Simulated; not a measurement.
# LiPd: the cost of one run

Program: an electronic-structure code. Level of theory: DFT PBEsol, scalar-relativistic, plane waves, PAW. These are calculated values, not measurements.

### Step 1. The starting structure

The structure is cubic, space group Pm-3m (No. 221). The conventional cell has a = 2.986 Å, b = 2.986 Å, c = 2.986 Å, α = 90.00°, β = 90.00°, γ = 90.00°. Li (site symmetry m-3m) is surrounded by 8 Pd at 2.59 Å. Around Pd (site symmetry m-3m) lie 8 Li at 2.59 Å.

As a file:

```cif
data_structure
_symmetry_space_group_name_H-M 'P 1'
_symmetry_Int_Tables_number 1
_cell_length_a 5.9720
_cell_length_b 5.9720
_cell_length_c 5.9720
_cell_angle_alpha 90.000
_cell_angle_beta 90.000
_cell_angle_gamma 90.000
_cell_volume 212.99
loop_
_atom_site_label
_atom_site_type_symbol
_atom_site_fract_x
_atom_site_fract_y
_atom_site_fract_z
_atom_site_occupancy
Li1 Li 0.50000 0.50000 0.50000 1
Li2 Li 0.00000 0.50000 0.50000 1
Li3 Li 0.50000 0.00000 0.50000 1
Li4 Li 0.00000 0.00000 0.50000 1
Li5 Li 0.50000 0.50000 0.00000 1
Li6 Li 0.00000 0.50000 0.00000 1
Li7 Li 0.50000 0.00000 0.00000 1
Li8 Li 0.00000 0.00000 0.00000 1
Pd1 Pd 0.25000 0.25000 0.25000 1
Pd2 Pd 0.75000 0.25000 0.25000 1
Pd3 Pd 0.25000 0.75000 0.25000 1
Pd4 Pd 0.75000 0.75000 0.25000 1
Pd5 Pd 0.25000 0.25000 0.75000 1
Pd6 Pd 0.75000 0.25000 0.75000 1
Pd7 Pd 0.25000 0.75000 0.75000 1
Pd8 Pd 0.75000 0.75000 0.75000 1
```

No relaxation comes first: the listed cell is the starting point.

### Step 2. Reference: the perfect supercell

The input, input.yaml:

```yaml
crystal:
  lattice:
    - [0.0, 0.0, -5.972]
    - [0.0, -5.972, 0.0]
    - [-5.972, 0.0, 0.0]
  atoms:
    - { symbol: Li, position: [0.5, 0.5, 0.5] }
    - { symbol: Li, position: [0.0, 0.5, 0.5] }
    - { symbol: Li, position: [0.5, 0.0, 0.5] }
    - { symbol: Li, position: [0.0, 0.0, 0.5] }
    - { symbol: Li, position: [0.5, 0.5, 0.0] }
    - { symbol: Li, position: [0.0, 0.5, 0.0] }
    - { symbol: Li, position: [0.5, 0.0, 0.0] }
    - { symbol: Li, position: [0.0, 0.0, 0.0] }
    - { symbol: Pd, position: [0.25, 0.25, 0.25] }
    - { symbol: Pd, position: [0.75, 0.25, 0.25] }
    - { symbol: Pd, position: [0.25, 0.75, 0.25] }
    - { symbol: Pd, position: [0.75, 0.75, 0.25] }
    - { symbol: Pd, position: [0.25, 0.25, 0.75] }
    - { symbol: Pd, position: [0.75, 0.25, 0.75] }
    - { symbol: Pd, position: [0.25, 0.75, 0.75] }
    - { symbol: Pd, position: [0.75, 0.75, 0.75] }
  symmetry: { detect: false }
basis:
  ecutwfc: 420
kpoints:
  mp_grid: { grid: [2, 2, 2], shift: [0.5, 0.5, 0.5] }
hamiltonian:
  xc: pbesol
scf:
  occupations: { method: gaussian, width: 0.1 }
output:
  forces: true
  stress: true
  eigenvalues: true
```

Launch:

```
$ dft run input.yaml --threads 4 --pin off --max-ram 5120MiB --backend cpu --events-out ev --progress --plain --runs-dir out
```

What time and memory should one allow on 4 threads of Arm Neoverse N1, shared host?

About 3.9 s, with a peak of 0.63 GiB.
